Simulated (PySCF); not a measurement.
# M06-2X/def2-SVPD run of AlBNH4F (SMILES [NH2][AlH][BH]F)

What is the energy change on altering one bond length of AlBNH4F at M06-2X/def2-SVPD? The job is set up through a Python script.

The results are computed with PySCF 2.14.0.

**1. The molecule**

AlBNH4F has 8 atoms, charge 0, and is taken as a singlet. As SMILES, `[NH2][AlH][BH]F`. The coordinates come from a PBE0-D4/def2-TZVP relaxation. This is one conformer, not always the lowest.

Bond lengths: N1–Al2 1.770 Å, Al2–B3 2.169 Å, B3–F4 1.330 Å, N1–H5 1.008 Å, N1–H6 1.008 Å, Al2–H7 1.590 Å, B3–H8 1.208 Å. Angles: N1–Al2–B3 116.8°, Al2–B3–F4 118.5°, N1–Al2–H7 116.9°, B3–Al2–H7 126.3°, Al2–N1–H5 125.6°, Al2–N1–H6 124.3°, Al2–B3–H8 127.4°, F4–B3–H8 114.1°, H5–N1–H6 110.2°.

**2. The energy at M06-2X/def2-SVPD**

File input.py:

```python
from pyscf import gto, dft

molecule = gto.M(
    atom='''
N     -1.955678     2.339481     0.336560
Al     0.677278     0.467140     1.203756
B      1.557134    -2.718560    -1.220574
F      0.041763    -3.199306    -3.166236
H     -2.580421     3.874128     1.274431
H     -3.050963     2.009724    -1.186181
H      2.172051     1.284069     3.677785
H      3.313068    -4.164578    -1.024987
''',
    unit='bohr',
    basis='def2-svpd',
    verbose=4,
    max_memory=1860,
    spin=0,
)

mf = dft.RKS(molecule, xc='m06-2x')
mf.grids.level = 5
mf.conv_tol = 1e-10
mf.kernel()
if not mf.converged:
    mf = mf.newton().run(mf.mo_coeff, mf.mo_occ)

e_tot = mf.e_tot
print('E = %.10f Eh' % e_tot)
```

Started as:

```
$ OMP_NUM_THREADS=1 python input.py
```

The log of the run:

```text
PySCF version 2.14.0

[... 77 lines left out ...]
converged SCF energy = -424.043906579392
E = -424.0439065794 Eh
```

Wall time 45 s (1 thread of Intel Xeon at 2.70GHz, shared host); peak memory 0.71 GiB.

**3. The distorted shape**

File mol.xyz:

```xyz
8
AlBFH4N
N     -1.778266     1.850165     0.095299
Al    -0.384966     0.859365     0.554199
B      0.080634    -0.826435    -0.728701
F     -0.721266    -1.080835    -1.758301
H     -2.108866     2.662265     0.591599
H     -2.357866     1.675665    -0.710501
H      0.406034     1.291665     1.863399
H      1.753200    -2.203800    -0.542400
```

File calc.py:

```python
from pyscf import gto, dft

mol = gto.M(
    atom='mol.xyz',
    verbose=4,
    basis='def2-svpd',
    max_memory=1860,
    spin=0,
)

mf = dft.RKS(mol)
mf.xc = 'm06-2x'
mf.grids.level = 5
mf.conv_tol = 1e-10
mf.kernel()
if not mf.converged:
    mf = mf.newton().run(mf.mo_coeff, mf.mo_occ)

e_tot = mf.e_tot
print('E = %.10f Eh' % e_tot)
```

Started as:

```
$ OMP_NUM_THREADS=1 python calc.py
```

The log of the run:

```text
PySCF version 2.14.0

[... 77 lines left out ...]
converged SCF energy = -423.934310510183
E = -423.9343105102 Eh
```

Run time: 45 s. Hardware: 1 thread of Intel Xeon at 2.70GHz, shared host; peak memory 0.71 GiB.

**4. Summary of results**

At M06-2X/def2-SVPD:

| quantity | value |
| --- | --- |
| first shape: total energy | -424.04391 Eh |
| first shape: dipole moment | 0.81 D |
| first shape: HOMO energy | -8.45 eV |
| first shape: LUMO energy | -1.25 eV |
| first shape: HOMO–LUMO gap | 7.20 eV |
| distorted shape: total energy | -423.93431 Eh |
| distorted shape: dipole moment | 3.48 D |
| distorted shape: HOMO energy | -7.56 eV |
| distorted shape: LUMO energy | -1.75 eV |
| distorted shape: HOMO–LUMO gap | 5.81 eV |
| energy change with the B3–H8 bond stretched from 1.208 to 2.175 Å | 2.982 eV |

In words: With the B3–H8 bond stretched from 1.208 to 2.175 Å the energy rises by 2.98 eV (288 kJ/mol). The first shape isn't relaxed at this level, so the change isn't measured from a minimum. Mulliken charges (distorted shape) run from -0.38 on F4 to +0.44 on Al2; in a basis this large or diffuse they mean little.
